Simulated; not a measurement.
# Ag started on a Si site in beta-Si3N4, 42 atoms, charge −1

Aim: let the atoms about the defect relax, then find its formation energy and its levels in the gap by PBEsol, HSE06 and r²SCAN.

All numbers are computed with an electronic-structure code (PAW, plane waves).

## Step 1: The starting cell

42 atoms (17 Si, 1 Ag, 24 N); a = 7.625 Å, b = 7.625 Å, c = 8.731 Å, α = 90.00°, β = 90.00°, γ = 120.00°. All atoms were shaken off their sites by about 0.02 Å along each axis. Defect site 1: (0.232, 0.406, 0.417).

Plan of the steps: (2) PBEsol relaxation at the single k point (¼, ¼, ¼), on 7 threads of Arm Neoverse-V2; (3) HSE06 single point at the single k point (¼, ¼, ¼), on 7 threads of Arm Neoverse-V2; (4) r²SCAN single point at the single k point (¼, ¼, ¼), on 7 threads of Arm Neoverse-V2.

## Step 2: PBEsol relaxation in the fixed cell

in.yaml

```yaml
crystal:
  lattice:
    - [7.624715, 0.000000, 0.000000]
    - [-3.812357, 6.603197, 0.000000]
    - [0.000000, 0.000000, 8.731299]
  atoms:
    - { symbol: Si, position: [0.176783, 0.773235, 0.082649] }
    - { symbol: Si, position: [0.174641, 0.768250, 0.416309] }
    - { symbol: Si, position: [0.172197, 0.767976, 0.749631] }
    - { symbol: Si, position: [0.230585, 0.405394, 0.081827] }
    - { symbol: Si, position: [0.237138, 0.408714, 0.748306] }
    - { symbol: Si, position: [0.592700, 0.833943, 0.083503] }
    - { symbol: Si, position: [0.592905, 0.823707, 0.413223] }
    - { symbol: Si, position: [0.594404, 0.828124, 0.750386] }
    - { symbol: Si, position: [0.828256, 0.234734, 0.251762] }
    - { symbol: Si, position: [0.820188, 0.230145, 0.585274] }
    - { symbol: Si, position: [0.824313, 0.229602, 0.919196] }
    - { symbol: Si, position: [0.766318, 0.596666, 0.246806] }
    - { symbol: Si, position: [0.763747, 0.590283, 0.581959] }
    - { symbol: Si, position: [0.768610, 0.594712, 0.913747] }
    - { symbol: Si, position: [0.408740, 0.172330, 0.249734] }
    - { symbol: Si, position: [0.406737, 0.178285, 0.584850] }
    - { symbol: Si, position: [0.405657, 0.175866, 0.918444] }
    - { symbol: Ag, position: [0.232455, 0.410056, 0.415479] }
    - { symbol: N, position: [0.336939, 0.668130, 0.083161] }
    - { symbol: N, position: [0.339707, 0.666149, 0.417288] }
    - { symbol: N, position: [0.329334, 0.666264, 0.748781] }
    - { symbol: N, position: [0.669394, 0.337861, 0.247854] }
    - { symbol: N, position: [0.667709, 0.333899, 0.582161] }
    - { symbol: N, position: [0.666960, 0.331313, 0.917113] }
    - { symbol: N, position: [0.335015, 0.032098, 0.081518] }
    - { symbol: N, position: [0.327293, 0.027037, 0.418269] }
    - { symbol: N, position: [0.330896, 0.030119, 0.749798] }
    - { symbol: N, position: [0.970867, 0.299559, 0.085024] }
    - { symbol: N, position: [0.968882, 0.296103, 0.411765] }
    - { symbol: N, position: [0.969845, 0.300689, 0.746636] }
    - { symbol: N, position: [0.696522, 0.666032, 0.082976] }
    - { symbol: N, position: [0.693701, 0.668526, 0.416837] }
    - { symbol: N, position: [0.697272, 0.668826, 0.749456] }
    - { symbol: N, position: [0.671035, 0.973438, 0.251062] }
    - { symbol: N, position: [0.667094, 0.969485, 0.585533] }
    - { symbol: N, position: [0.669751, 0.970962, 0.922139] }
    - { symbol: N, position: [0.026706, 0.702433, 0.249189] }
    - { symbol: N, position: [0.036473, 0.704794, 0.582739] }
    - { symbol: N, position: [0.028940, 0.702291, 0.915415] }
    - { symbol: N, position: [0.304664, 0.334188, 0.245818] }
    - { symbol: N, position: [0.300791, 0.335594, 0.584084] }
    - { symbol: N, position: [0.298276, 0.330313, 0.914655] }
  symmetry: { detect: false }
kpoints:
  mp_grid: { grid: [1, 1, 1], shift: [0.25, 0.25, 0.25] }
hamiltonian:
  xc: pbesol
total_charge: -1
scf:
  occupations: { method: fermi_dirac, width: 0.01 }
relax:
  f_tol: 0.03
  max_steps: 80
  escape_saddle: false
  adjacent_minimum: "off"
output:
  forces: true
  eigenvalues: true
  populations: true
  charged_corrections: { epsilon: 8 }
```

Launch:

```bash
$ dft run in.yaml --threads 7 --pin off --max-ram 13300MiB --runs-dir r --events-out ev --progress --plain
```

After this run come: HSE06 on the final geometry; Single point with r²SCAN.

Before running it: what results should come out? Wanted: for each run, formation energy; host gap; top filled to lowest empty.

The runs gave:

```
             level                  time  formation energy (eV)  host gap (eV)  top filled to lowest empty (eV)
PBEsol, relaxation  22 s (7 CPU threads)                  10.70           4.35                             0.67
             HSE06  46 s (7 CPU threads)                  12.55           6.01                             1.67
            r²SCAN  11 s (7 CPU threads)                  11.49           5.17                             0.80
```

| quantity | value |
| --- | --- |
| relaxation | 11 recorded steps, 6.11 eV gained |
| largest shift | 0.58 Å (N40) |

**What this shows.** The relaxation lowers the energy by 6.11 eV; the largest shift is 0.58 Å (N40). The formation energy at E_F = VBM goes from 10.70 eV (PBEsol) to 12.55 eV (HSE06), as the host gap goes from 4.35 to 6.01 eV. The reservoirs are the elements' reference phases; where the defect changes the composition, the value depends on that choice. r²SCAN puts 2 localised levels over 0.1 eV inside the gap, at 0.44 (filled), 1.24 (empty) eV, the tightest of them shared by about 7 atoms. The HSE06 single point took about 4.1 times as long as the r²SCAN one on the same kind of device. The host's edges were read at Γ, so band-like levels at this k point need not coincide with them. Finite-cell errors of some tenths of an eV remain in such numbers. The dielectric constant of 8 in the correction is an assumed value.
